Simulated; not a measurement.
# Zr3ZnN2: from a guess to a relaxed structure, part 2 of 4

The task: take a trial cell of Zr3ZnN2 to zero force and stress.

DFT PBE, scalar-relativistic, plane waves, PAW. Earlier steps stand in the parts before.

## 3. Coarse relaxation

Input file input.yaml:

```yaml
crystal:
  lattice:
    - [4.37265084, 0.0, 0.0]
    - [-2.18632542, 3.78682671, 0.0]
    - [0.0, 0.0, 5.41464099]
  atoms:
    - { symbol: Zr, position: [0.5, 0.0, 0.5] }
    - { symbol: Zr, position: [0.0, 0.5, 0.5] }
    - { symbol: Zr, position: [0.5, 0.5, 0.5] }
    - { symbol: Zn, position: [0.0, 0.0, 0.5] }
    - { symbol: "N", position: [0.0, 0.0, 0.88305469] }
    - { symbol: "N", position: [0.0, 0.0, 0.11694531] }
basis:
  ecutwfc: 420
kpoints:
  mp_grid: { grid: [6, 6, 4] }
hamiltonian:
  xc: pbe
scf:
  occupations: { method: gaussian, width: 0.1 }
  lower_state_search: "off"
output:
  forces: true
  stress: true
  eigenvalues: true
relax:
  adjacent_minimum: "off"
  f_tol: 0.04
  max_steps: 70
  cell: { stress_tol: 0.4 }
```

Started as:

```
$ dft run input.yaml --threads 1 --pin off --max-ram 2560MiB --backend cpu --events-out ev --progress --plain --runs-dir out
```

Standard output:

```text
Warning: RAYON_NUM_THREADS=1 ignored (pool sized by the plan → 1); use --threads N
Engine: dft, x86_64-unknown-linux-gnu
[... 5 set-up lines as earlier in the session ...]
  parameter kappa = 0.804
  parameter beta = 0.06672455060314922
  exchange = pbe_x(kappa = kappa, mu = beta*pi^2/3)
  correlation = pbe_c(beta = beta)
Crystal: 6 atoms, lattice volume = 89.658 Å³
Basis set: ecut = 420 eV, 1765 PW (Γ), exchange–correlation on 60×60×80 points (8 copies of the dense FFT grid, shifted against one another)
Bands: 35, of which v1, the nominal top of the filled ones, is band 29 counted from 1 (28 counted from 0)
[... 1 set-up line as earlier in the session ...]
Space group: P6/mmm (ITA 191), of the structure as read, at distance tolerance 4.5e-5 Å
k-points: 21 of 144
Non-local potential: Zr, projectors of the file, l = 0: 3, l = 1: 2, l = 2: 2, l = 3: 2
Non-local potential: Zn, projectors of the file, l = 0: 2, l = 1: 2, l = 2: 3, l = 3: 1
Non-local potential: N, projectors of the file, l = 0: 2, l = 1: 2, l = 2: 1
PAW form: soft (Blöchl's): semilocal exchange-correlation on the pseudo side does not see the compensation charge
PAW one-centre angular grid: Zr, 590 points (default); XC on 64 Gauss nodes
PAW one-centre angular grid: Zn, 590 points (default); XC on 64 Gauss nodes
PAW one-centre angular grid: N, 110 points (default); XC on 64 Gauss nodes
Initial density: superposition of atomic densities (neutral atoms: chi_scale 0, normalization atom), corrected by the library's trained network
Initial wavefunctions: pseudopotential atomic-orbital guess
Functional: x = pbe(κ = 0.804, μ = 0.2195149727645171), c = pbe(β = 0.06672455060314922)
SCF iter   1: F=—  HF=-16612.480069 eV  |F-HF|=—  |Δ(HF+E_count)|=         —  Δρ=5.63e-2  dr2=7.64e0  ethr=1.77e-3  ⟨swp⟩=7.3  Hψ=3292  notcnv=0
preconditioner: auto → LDOS  [metal: Δε(μ)=0.052 eV  Ē_g=14.952 eV  σ=0.100 eV  W_gap=0.28  n_scr=22 (ndim 8)  ℏωp=28.0 eV  f_vac=0.145  D(μ)=1.34/eV (n_scr^D=2)  β→1.0]
SCF iter   2: F=—  HF=-16612.844414 eV  |F-HF|=—  |Δ(HF+E_count)|=   3.64e-1  Δρ=7.35e-2  dr2=1.18e1  ethr=1.77e-3  ⟨swp⟩=4.0  Hψ=1902  notcnv=0  defer=21
SCF iter   3: F=—  HF=-16611.291864 eV  |F-HF|=—  |Δ(HF+E_count)|=    1.55e0  Δρ=1.16e-2  dr2=1.47e-1  ethr=1.77e-3  ⟨swp⟩=3.4  Hψ=1583  notcnv=0  defer=19
SCF iter   4: F=—  HF=-16611.293021 eV  |F-HF|=—  |Δ(HF+E_count)|=   1.16e-3  Δρ=7.24e-3  dr2=2.73e-2  ethr=2.54e-4  ⟨swp⟩=2.2  Hψ=1349  notcnv=0  defer=18
SCF iter   5: F=—  HF=-16611.282840 eV  |F-HF|=—  |Δ(HF+E_count)|=   1.02e-2  Δρ=2.79e-3  dr2=4.60e-3  ethr=4.70e-5  ⟨swp⟩=2.0  Hψ=1113  notcnv=0  defer=18
SCF iter   6: F=—  HF=-16611.281578 eV  |F-HF|=—  |Δ(HF+E_count)|=   1.26e-3  Δρ=5.43e-4  dr2=1.40e-4  ethr=7.93e-6  ⟨swp⟩=2.0  Hψ=1034  notcnv=0  defer=18
SCF iter   7: F=—  HF=-16611.281817 eV  |F-HF|=—  |Δ(HF+E_count)|=   2.39e-4  Δρ=1.37e-4  dr2=1.57e-5  ethr=2.42e-7  ⟨swp⟩=2.0  Hψ=1123  notcnv=0  defer=18
SCF iter   8: F=—  HF=-16611.281863 eV  |F-HF|=—  |Δ(HF+E_count)|=   4.54e-5  Δρ=2.49e-5  dr2=4.27e-7  ethr=2.70e-8  ⟨swp⟩=2.0  Hψ=1205  notcnv=0  defer=18
SCF iter   9: F=-16611.281863 eV  HF=-16611.281863 eV  |F-HF|=2.17e-9  |Δ(HF+E_count)|=   2.57e-7  Δρ=6.61e-6  dr2=3.75e-8  ethr=1.72e-10  ⟨swp⟩=10.2  Hψ=3524  notcnv=0
SCF 1 converged in 9 iterations: F = -16611.281863 eV  dr2 = 3.75e-8
relax step   1: F+E_penalty+E_count = -16611.28186294 eV  Δ(F+E_penalty+E_count) = +0.000e0 eV  max|allowed force component| = 2.503e0 eV/Å  Δτ_max = 0.0000 Å  P = +102.610 GPa  Ω = 89.658 Å³  (9 SCF iters, dr2 threshold 1.00e-7 eV, accepted)
[... from here on, the SCF cycles and remarks between the steps are left out ...]
relax step   2: F+E_penalty+E_count = -16618.28072450 eV  Δ(F+E_penalty+E_count) = -6.999e0 eV  max|allowed force component| = 2.436e0 eV/Å  Δτ_max = 0.0100 Å  P = +67.151 GPa  Ω = 98.704 Å³  energy of the carried Pulay correction = -2.015e-2 eV  (7 SCF iters, dr2 threshold 6.00e-7 eV, accepted)
relax step   3: F+E_penalty+E_count = -16623.20350113 eV  Δ(F+E_penalty+E_count) = -4.923e0 eV  max|allowed force component| = 2.747e0 eV/Å  Δτ_max = 0.0218 Å  P = +46.151 GPa  Ω = 108.606 Å³  energy of the carried Pulay correction = -4.011e-2 eV  (8 SCF iters, dr2 threshold 6.00e-7 eV, accepted)
relax step   4: F+E_penalty+E_count = -16626.67022491 eV  Δ(F+E_penalty+E_count) = -3.467e0 eV  max|allowed force component| = 1.888e0 eV/Å  Δτ_max = 0.0500 Å  P = +32.015 GPa  Ω = 120.049 Å³  energy of the carried Pulay correction = -6.086e-2 eV  (8 SCF iters, dr2 threshold 6.00e-7 eV, accepted)
relax step   5: F+E_penalty+E_count = -16628.85509138 eV  Δ(F+E_penalty+E_count) = -2.185e0 eV  max|allowed force component| = 2.044e0 eV/Å  Δτ_max = 0.0012 Å  P = +14.870 GPa  Ω = 134.469 Å³  energy of the carried Pulay correction = -8.407e-2 eV  (9 SCF iters, dr2 threshold 6.00e-7 eV, accepted)
relax step   6: F+E_penalty+E_count = -16629.84737194 eV  Δ(F+E_penalty+E_count) = -9.923e-1 eV  max|allowed force component| = 9.176e-1 eV/Å  Δτ_max = 0.0137 Å  P = +4.238 GPa  Ω = 147.155 Å³  energy of the carried Pulay correction = -1.022e-1 eV  (9 SCF iters, dr2 threshold 6.00e-7 eV, accepted)
relax step   7: F+E_penalty+E_count = -16629.95399754 eV  Δ(F+E_penalty+E_count) = -1.066e-1 eV  max|allowed force component| = 2.506e-1 eV/Å  Δτ_max = 0.0182 Å  P = +0.412 GPa  Ω = 154.712 Å³  energy of the carried Pulay correction = -1.122e-1 eV  (7 SCF iters, dr2 threshold 6.00e-7 eV, accepted)
relax step   8: F+E_penalty+E_count = -16629.95788348 eV  Δ(F+E_penalty+E_count) = -3.886e-3 eV  max|allowed force component| = 1.711e-1 eV/Å  Δτ_max = 0.0040 Å  P = -0.171 GPa  Ω = 156.354 Å³  energy of the carried Pulay correction = -1.143e-1 eV  (6 SCF iters, dr2 threshold 6.00e-7 eV, accepted)
relax step   9: F+E_penalty+E_count = -16629.95989475 eV  Δ(F+E_penalty+E_count) = -2.011e-3 eV  max|allowed force component| = 5.355e-2 eV/Å  Δτ_max = 0.0071 Å  P = -0.072 GPa  Ω = 157.549 Å³  energy of the carried Pulay correction = -1.158e-1 eV  (6 SCF iters, dr2 threshold 6.00e-7 eV, accepted)
relax step  10: F+E_penalty+E_count = -16629.95983066 eV  Δ(F+E_penalty+E_count) = +6.409e-5 eV  max|allowed force component| = 3.679e-3 eV/Å  Δτ_max = 0.0018 Å  P = +0.002 GPa  Ω = 157.780 Å³  energy of the carried Pulay correction = -1.160e-1 eV  (6 SCF iters, dr2 threshold 1.79e-7 eV, accepted)
relax step  11: F+E_penalty+E_count = -16631.22252473 eV  Δ(F+E_penalty+E_count) = -1.263e0 eV  max|allowed force component| = 1.332e-1 eV/Å  Δτ_max = 0.0000 Å  P = +7.302 GPa  Ω = 157.780 Å³  stress off target by 9.10e0 GPa  SCF on the basis re-selected at this cell (its energy is not comparable with the rows above)  (9 SCF iters)
relax step  12: F+E_penalty+E_count = -16631.64566866 eV  Δ(F+E_penalty+E_count) = -4.231e-1 eV  max|allowed force component| = 2.235e0 eV/Å  Δτ_max = 0.0327 Å  P = +4.428 GPa  Ω = 172.680 Å³  energy of the carried Pulay correction = -1.674e-2 eV  (9 SCF iters, dr2 threshold 6.00e-7 eV, accepted)
relax step  13: F+E_penalty+E_count = -16631.84302245 eV  Δ(F+E_penalty+E_count) = -1.974e-1 eV  max|allowed force component| = 1.792e0 eV/Å  Δτ_max = 0.0072 Å  P = +0.696 GPa  Ω = 186.027 Å³  energy of the carried Pulay correction = -3.929e-2 eV  (9 SCF iters, dr2 threshold 6.00e-7 eV, accepted)
relax step  14: F+E_penalty+E_count = -16631.93666317 eV  Δ(F+E_penalty+E_count) = -9.364e-2 eV  max|allowed force component| = 1.693e0 eV/Å  Δτ_max = 0.0311 Å  P = +0.999 GPa  Ω = 195.024 Å³  energy of the carried Pulay correction = -5.307e-2 eV  (8 SCF iters, dr2 threshold 6.00e-7 eV, accepted)
relax step  15: F+E_penalty+E_count = -16631.99191041 eV  Δ(F+E_penalty+E_count) = -5.525e-2 eV  max|allowed force component| = 7.013e-1 eV/Å  Δτ_max = 0.0144 Å  P = +0.094 GPa  Ω = 202.595 Å³  energy of the carried Pulay correction = -6.357e-2 eV  (8 SCF iters, dr2 threshold 6.00e-7 eV, accepted)
relax step  16: F+E_penalty+E_count = -16632.00300141 eV  Δ(F+E_penalty+E_count) = -1.109e-2 eV  max|allowed force component| = 3.907e-2 eV/Å  Δτ_max = 0.0068 Å  P = -0.026 GPa  Ω = 204.622 Å³  energy of the carried Pulay correction = -6.587e-2 eV  (7 SCF iters, dr2 threshold 6.00e-7 eV, accepted)
relax step  17: F+E_penalty+E_count = -16632.21464796 eV  Δ(F+E_penalty+E_count) = -2.116e-1 eV  max|allowed force component| = 2.933e-1 eV/Å  Δτ_max = 0.0000 Å  P = +1.032 GPa  Ω = 204.622 Å³  stress off target by 2.44e0 GPa  SCF on the basis re-selected at this cell (its energy is not comparable with the rows above)  (9 SCF iters)
relax step  18: F+E_penalty+E_count = -16632.30433311 eV  Δ(F+E_penalty+E_count) = -8.969e-2 eV  max|allowed force component| = 3.399e-1 eV/Å  Δτ_max = 0.0155 Å  P = +0.826 GPa  Ω = 212.241 Å³  energy of the carried Pulay correction = -4.538e-3 eV  (8 SCF iters, dr2 threshold 6.00e-7 eV, accepted)
relax step  19: F+E_penalty+E_count = -16632.36951819 eV  Δ(F+E_penalty+E_count) = -6.519e-2 eV  max|allowed force component| = 1.234e-1 eV/Å  Δτ_max = 0.0134 Å  P = +0.502 GPa  Ω = 220.057 Å³  energy of the carried Pulay correction = -1.085e-2 eV  (8 SCF iters, dr2 threshold 6.00e-7 eV, accepted)
relax step  20: F+E_penalty+E_count = -16632.40888470 eV  Δ(F+E_penalty+E_count) = -3.937e-2 eV  max|allowed force component| = 4.471e-1 eV/Å  Δτ_max = 0.0138 Å  P = +0.391 GPa  Ω = 227.549 Å³  energy of the carried Pulay correction = -1.869e-2 eV  (8 SCF iters, dr2 threshold 6.00e-7 eV, accepted)
relax step  21: F+E_penalty+E_count = -16632.42164555 eV  Δ(F+E_penalty+E_count) = -1.276e-2 eV  max|allowed force component| = 5.205e-2 eV/Å  Δτ_max = 0.0115 Å  P = +0.013 GPa  Ω = 235.307 Å³  energy of the carried Pulay correction = -2.821e-2 eV  (8 SCF iters, dr2 threshold 6.00e-7 eV, accepted)
relax step  22: F+E_penalty+E_count = -16632.42097761 eV  Δ(F+E_penalty+E_count) = +6.679e-4 eV  max|allowed force component| = 5.038e-3 eV/Å  Δτ_max = 0.0017 Å  P = -0.017 GPa  Ω = 236.288 Å³  energy of the carried Pulay correction = -2.935e-2 eV  (7 SCF iters, dr2 threshold 1.69e-7 eV, accepted)
relax step  23: F+E_penalty+E_count = -16632.50112364 eV  Δ(F+E_penalty+E_count) = -8.015e-2 eV  max|allowed force component| = 1.318e-1 eV/Å  Δτ_max = 0.0000 Å  P = +0.300 GPa  Ω = 236.288 Å³  stress off target by 9.37e-1 GPa  SCF on the basis re-selected at this cell (its energy is not comparable with the rows above)  (8 SCF iters)
relax step  24: F+E_penalty+E_count = -16632.53167147 eV  Δ(F+E_penalty+E_count) = -3.055e-2 eV  max|allowed force component| = 1.235e-1 eV/Å  Δτ_max = 0.0114 Å  P = +0.239 GPa  Ω = 243.784 Å³  energy of the carried Pulay correction = -3.789e-3 eV  (8 SCF iters, dr2 threshold 6.00e-7 eV, accepted)
relax step  25: F+E_penalty+E_count = -16632.54948942 eV  Δ(F+E_penalty+E_count) = -1.782e-2 eV  max|allowed force component| = 7.760e-3 eV/Å  Δτ_max = 0.0105 Å  P = +0.133 GPa  Ω = 251.452 Å³  energy of the carried Pulay correction = -8.812e-3 eV  (8 SCF iters, dr2 threshold 6.00e-7 eV, accepted)
relax step  26: F+E_penalty+E_count = -16632.55074269 eV  Δ(F+E_penalty+E_count) = -1.253e-3 eV  max|allowed force component| = 9.445e-1 eV/Å  Δτ_max = 0.0118 Å  P = +0.243 GPa  Ω = 259.137 Å³  energy of the carried Pulay correction = -1.522e-2 eV  (9 SCF iters, accepted)
relax step  27: F+E_penalty+E_count = -16632.53227725 eV  Δ(F+E_penalty+E_count) = +1.847e-2 eV  max|allowed force component| = 1.749e0 eV/Å  Δτ_max = 0.0035 Å  P = -0.476 GPa  Ω = 266.669 Å³  energy of the carried Pulay correction = -2.295e-2 eV  (8 SCF iters, dr2 threshold 6.00e-7 eV, rejected (line search))
relax step  28: F+E_penalty+E_count = -16632.55332883 eV  Δ(F+E_penalty+E_count) = -2.586e-3 eV  max|allowed force component| = 1.775e-2 eV/Å  Δτ_max = 0.0001 Å  P = +0.033 GPa  Ω = 260.435 Å³  energy of the carried Pulay correction = -1.642e-2 eV  (9 SCF iters, accepted)
relax step  29: F+E_penalty+E_count = -16632.55194606 eV  Δ(F+E_penalty+E_count) = +1.383e-3 eV  max|allowed force component| = 1.207e-2 eV/Å  Δτ_max = 0.0018 Å  P = -0.006 GPa  Ω = 262.013 Å³  energy of the carried Pulay correction = -1.800e-2 eV  (8 SCF iters, accepted)
relax step  30: F+E_penalty+E_count = -16632.58758143 eV  Δ(F+E_penalty+E_count) = -3.564e-2 eV  max|allowed force component| = 7.258e-2 eV/Å  Δτ_max = 0.0000 Å  P = +0.090 GPa  Ω = 262.013 Å³  stress off target by 3.58e-1 GPa  SCF on the basis re-selected at this cell (its energy is not comparable with the rows above)  (7 SCF iters)
relax step  31: F+E_penalty+E_count = -16632.58517958 eV  Δ(F+E_penalty+E_count) = +2.402e-3 eV  max|allowed force component| = 8.085e-1 eV/Å  Δτ_max = 0.0019 Å  P = -0.110 GPa  Ω = 262.013 Å³  (4 SCF iters, dr2 threshold 3.29e-7 eV, rejected (line search))
relax step  32: F+E_penalty+E_count = -16632.58759872 eV  Δ(F+E_penalty+E_count) = -1.730e-5 eV  max|allowed force component| = 2.128e-2 eV/Å  Δτ_max = 0.0002 Å  P = +0.069 GPa  Ω = 262.013 Å³  (6 SCF iters, accepted)
relax step  33: F+E_penalty+E_count = -16632.59170797 eV  Δ(F+E_penalty+E_count) = -4.109e-3 eV  max|allowed force component| = 1.406e-2 eV/Å  Δτ_max = 0.0035 Å  P = +0.125 GPa  Ω = 264.330 Å³  energy of the carried Pulay correction = -9.279e-4 eV  (8 SCF iters, accepted)
relax step  34: F+E_penalty+E_count = -16632.59272296 eV  Δ(F+E_penalty+E_count) = -1.015e-3 eV  max|allowed force component| = 1.645e-2 eV/Å  Δτ_max = 0.0000 Å  P = +0.126 GPa  Ω = 264.330 Å³  stress off target by 2.86e-1 GPa  SCF on the basis re-selected at this cell (its energy is not comparable with the rows above)  (6 SCF iters)
basis re-selected at this cell: Δ(F+E_penalty+E_count) = -1.015e-3 eV, ΔP = +0.001 GPa vs the last step (what re-selecting the basis moved, of the pressure what is left beyond the Pulay correction that the steps carried, after the strain that the cell walked since its last selection, with what the two solves' SCF thresholds leave and, on support functions, any second-order correction that the steps lacked; it is no measure of the basis error at this ecutwfc). This SCF's stress stands 2.86e-1 GPa from its target on what of the cell is left free (relax.cell.stress_tol is 4.00e-1 GPa) and its largest allowed force component is 1.65e-2 eV/Å (relax.f_tol is 4.00e-2 eV/Å): within both
SCF converged after 6 iterations
Free energy (F): -16632.592723 eV
Harris-Foulkes:  -16632.592723 eV  (|F-HF|=2.27e-7)
Internal energy: -16632.555116 eV  (E = F + TS)
E sigma→0 (E₀):  -16632.573920 eV
Entropy (-TS):   -0.037607 eV (-6.268 meV/atom)
Fermi energy:    2.470161 eV
--- Per-component energies (eV) ---
  E_band       = -828.478068
  E_kinetic    = 1379.961578
  E_local      = -9846.032737  (includes V_loc(G=0)·N_el)
  E_nonlocal   = 950.970922
  E_hartree    = 4060.142086
  E_xc         = -733.384398
  E_vxc        = -764.991591  (∫ρ·V_xc dr)
  E_paw        = -10940.393545  (= ΣΔE_a)
  E_vpaw       = -668.667441  (= ΣTr[D̂ρ^β])
  E_aug_tail   = -0.000094  (compensation charges beyond the density's cutoff)
  E_ewald      = -1503.818927
  E_smearing   = -0.037607  (= −TS)
  E_closure    = -0.000000  (closes the sum)
  Σ components = -16632.592723   (vs F -16632.592723, Δ=0.00e0)
--- Forces (eV/Å), atoms counted from 1 ---
  atom   1  Zr     0.00000000     0.00000000     0.00000000
  atom   2  Zr     0.00000000    -0.00000000     0.00000000
  atom   3  Zr     0.00000000     0.00000000     0.00000000
  atom   4  Zn    -0.00000000     0.00000000     0.00000000
  atom   5  N     -0.00000000    -0.00000000    -0.01645368
  atom   6  N      0.00000000     0.00000000     0.01645368
  max |Σ_I F_I| component: 9.86e-30 eV/Å
--- Stress (GPa, compression-positive) ---
        0.045546       0.000000       0.000000
        0.000000       0.045546       0.000000
        0.000000       0.000000       0.285582
  P = ⅓ Tr σ = 0.1256 GPa (1.256 kbar)
--- Band table (eV; the first three rows and the last of 21) ---
  k-point 0: bands = ["-46.4143", "-46.1668", "-46.1668", "-25.2877", "-24.6987", "-24.6987", "-24.6467", "-24.4080", "-24.4080", "-23.8222", "-23.5602", "-23.5602", "-21.5493", "-6.9164", "-4.9801", "-4.9801", "-4.3417", "-4.3417", "-4.2667", "-4.1406", "-4.1406", "-3.6792", "-2.5548", "-0.7038", "0.8795", "1.3242", "1.3242", "2.1342", "2.5302", "2.5302", "2.6588", "4.2380", "4.2380", "4.6252", "4.6252"]
[... 3 lines left out ...]
--- Relaxed structure (29 steps of the walk, 27 accepted, 5 SCFs on fresh bases) ---
  F+E_penalty+E_count = -16632.59272296 eV   max|allowed force component| = 1.645e-2 eV/Å   (the final SCF, on the basis selected at the relaxed cell)
  cell:  # Å, volume = 264.3303 Å³
    - [5.72648678445838, 4.713742276819285e-33, 5.017538556614291e-34]
    - [-2.86324339222919, 4.95928302977682, 7.207381392523243e-17]
    - [3.1066017993684125e-33, 1.0305563394007748e-16, 9.30764560011272]
  atoms:
    - { symbol: Zr, position: [0.5, 1.5407439555097887e-33, 0.49999999999999994] }
    - { symbol: Zr, position: [-5.195087340312337e-18, 0.5, 0.49999999999999994] }
    - { symbol: Zr, position: [0.5, 0.5, 0.49999999999999994] }
    - { symbol: Zn, position: [7.703719777548943e-34, 1.5407439555097887e-33, 0.49999999999999994] }
    - { symbol: N, position: [7.6341543095739545e-19, 1.5268308619147909e-18, 0.9407629148642096] }
    - { symbol: N, position: [-7.634154309573936e-19, -1.5268308619147878e-18, 0.05923708513579037] }
```

It took 3.1 min on 1 thread of Intel Xeon 6975P-C (Granite Rapids), shared host; peak memory 0.63 GiB.

The steps of the relaxation:

| step | energy from step 1 (eV/cell) | largest force component (eV/Å) | pressure (GPa) | volume (Å³) |
| --- | --- | --- | --- | --- |
| 1 | 0.0000 | 2.5026 | 102.61 | 89.66 |
| 2 | -6.9989 | 2.4363 | 67.15 | 98.70 |
| 3 | -11.9216 | 2.7469 | 46.15 | 108.61 |
| 4 | -15.3884 | 1.8882 | 32.02 | 120.05 |
| 5 | -17.5732 | 2.0441 | 14.87 | 134.47 |
| 6 | -18.5655 | 0.9176 | 4.24 | 147.16 |
| 7 | -18.6721 | 0.2506 | 0.41 | 154.71 |
| 8 | -18.6760 | 0.1711 | -0.17 | 156.35 |
| 9 | -18.6780 | 0.0535 | -0.07 | 157.55 |
| 10 | -18.6780 | 0.0037 | 0.00 | 157.78 |
| 11 | -19.9407 | 0.1332 | 7.30 | 157.78 |
| 12 | -20.3638 | 2.2349 | 4.43 | 172.68 |
| 13 | -20.5612 | 1.7924 | 0.70 | 186.03 |
| 14 | -20.6548 | 1.6933 | 1.00 | 195.02 |
| 15 | -20.7100 | 0.7013 | 0.09 | 202.60 |
| 16 | -20.7211 | 0.0391 | -0.03 | 204.62 |
| 17 | -20.9328 | 0.2933 | 1.03 | 204.62 |
| 18 | -21.0225 | 0.3399 | 0.83 | 212.24 |
| 19 | -21.0877 | 0.1234 | 0.50 | 220.06 |
| 20 | -21.1270 | 0.4471 | 0.39 | 227.55 |
| 21 | -21.1398 | 0.0520 | 0.01 | 235.31 |
| 22 | -21.1391 | 0.0050 | -0.02 | 236.29 |
| 23 | -21.2193 | 0.1318 | 0.30 | 236.29 |
| 24 | -21.2498 | 0.1235 | 0.24 | 243.78 |
| 25 | -21.2676 | 0.0078 | 0.13 | 251.45 |
| 26 | -21.2689 | 0.9445 | 0.24 | 259.14 |
| 27 | -21.2504 | 1.7489 | -0.48 | 266.67 |
| 28 | -21.2715 | 0.0177 | 0.03 | 260.44 |
| 29 | -21.2701 | 0.0121 | -0.01 | 262.01 |
| 30 | -21.3057 | 0.0726 | 0.09 | 262.01 |
| 31 | -21.3033 | 0.8085 | -0.11 | 262.01 |
| 32 | -21.3057 | 0.0213 | 0.07 | 262.01 |
| 33 | -21.3098 | 0.0141 | 0.12 | 264.33 |
| 34 | -21.3109 | 0.0165 | 0.13 | 264.33 |

Step 1 is the start. Steps 11, 17, 23, 30, 34 each repeat the geometry before them on a plane-wave basis chosen anew, so the energy can jump there without any move. Steps 27, 31 were tried and not accepted. The walk judges its steps with a correction for the finite basis (Pulay term) that this column leaves out, so accepted steps can climb here and lower ones be refused.

|  | before | after | change |
| --- | --- | --- | --- |
| a (Å) | 4.373 | 5.726 | +31.0 % |
| b (Å) | 4.373 | 5.726 | +31.0 % |
| c (Å) | 5.415 | 9.308 | +71.9 % |
| volume (Å³/atom) | 14.94 | 44.06 | +194.8 % |
| shortest distance (Å) | 1.266 | 1.103 | -12.9 % |
| space group (0.01 Å) | P6/mmm | P6/mmm | same |

The end holds layers, chains or molecules that no bond joins, and this functional has no dispersion term, so the space between them comes out too large.

The run keeps the 24 symmetry operations of the start, so it could not have lowered the symmetry.

## 4. Spin check on a coarse mesh

Input file input.yaml:

```yaml
crystal:
  lattice:
    - [5.7264867845, 0.0, 0.0]
    - [-2.8632433922, 4.9592830298, 0.0]
    - [0.0, 0.0, 9.3076456001]
  atoms:
    - { symbol: Zr, position: [0.5, 0.0, 0.5], spin: 1.0 }
    - { symbol: Zr, position: [0.0, 0.5, 0.5], spin: 1.0 }
    - { symbol: Zr, position: [0.5, 0.5, 0.5], spin: 1.0 }
    - { symbol: Zn, position: [0.0, 0.0, 0.5] }
    - { symbol: "N", position: [0.0, 0.0, 0.9407629149] }
    - { symbol: "N", position: [0.0, 0.0, 0.0592370851] }
basis:
  ecutwfc: 420
kpoints:
  mp_grid: { grid: [6, 6, 2] }
hamiltonian:
  xc: pbe
scf:
  occupations: { method: gaussian, width: 0.1 }
  lower_state_search: "off"
output:
  forces: true
  stress: true
  eigenvalues: true
  populations: true
magnetization:
  spin_polarized: true
```

Started as:

```
$ dft run input.yaml --threads 1 --pin off --max-ram 2560MiB --backend cpu --events-out ev --progress --plain --runs-dir out
```

Standard output, cut to the lines that bear on the results:

```text
[...]
SCF converged after 27 iterations
Magnetization: 0.0003 μB (29.0001 up, 28.9999 down)
Absolute magnetization: 0.0003 μB (∫|ρ↑−ρ↓|, with the PAW one-centre terms)
Spin contamination: 0.0000 ħ² per cell (⟨S²⟩ above its minimum at these occupations)
[...]
        0.000000       0.045681       0.000000
        0.000000       0.000000       0.285590
  P = ⅓ Tr σ = 0.1257 GPa (1.257 kbar)
--- Band table (eV; the first three rows and the last of 28) ---
[...]
--- Löwdin populations: 6 sites ---
  site symbol       q [e]    m [muB]
     0     Zr     12.1428     0.0001
     1     Zr     12.1428     0.0001
     2     Zr     12.1428     0.0001
     3     Zn     11.0911    -0.0000
     4      N      4.9120     0.0000
     5      N      4.9120     0.0000
  spilling = 0.011319 (of n_electrons = 58.000000)
```

Run time: 28 s. Hardware: 1 thread of Intel Xeon 6975P-C (Granite Rapids), shared host; peak memory 0.69 GiB.

Site by site:

```
atom  Löwdin electrons
 Zr1             12.14
 Zr2             12.14
 Zr3             12.14
 Zn4             11.09
  N5              4.91
  N6              4.91
```

The Löwdin counts miss 0.66 of the 58 electrons, which the atomic orbitals do not span, so they are no charges.

The same cell is solved with trial moments on Zr. The largest site moment that stays is 0.00 μB and the cell's total 0.00 μB. The workflow keeps spin only above 0.25 μB on a site, so the next run goes without spin.

[end of part 2 of 4]
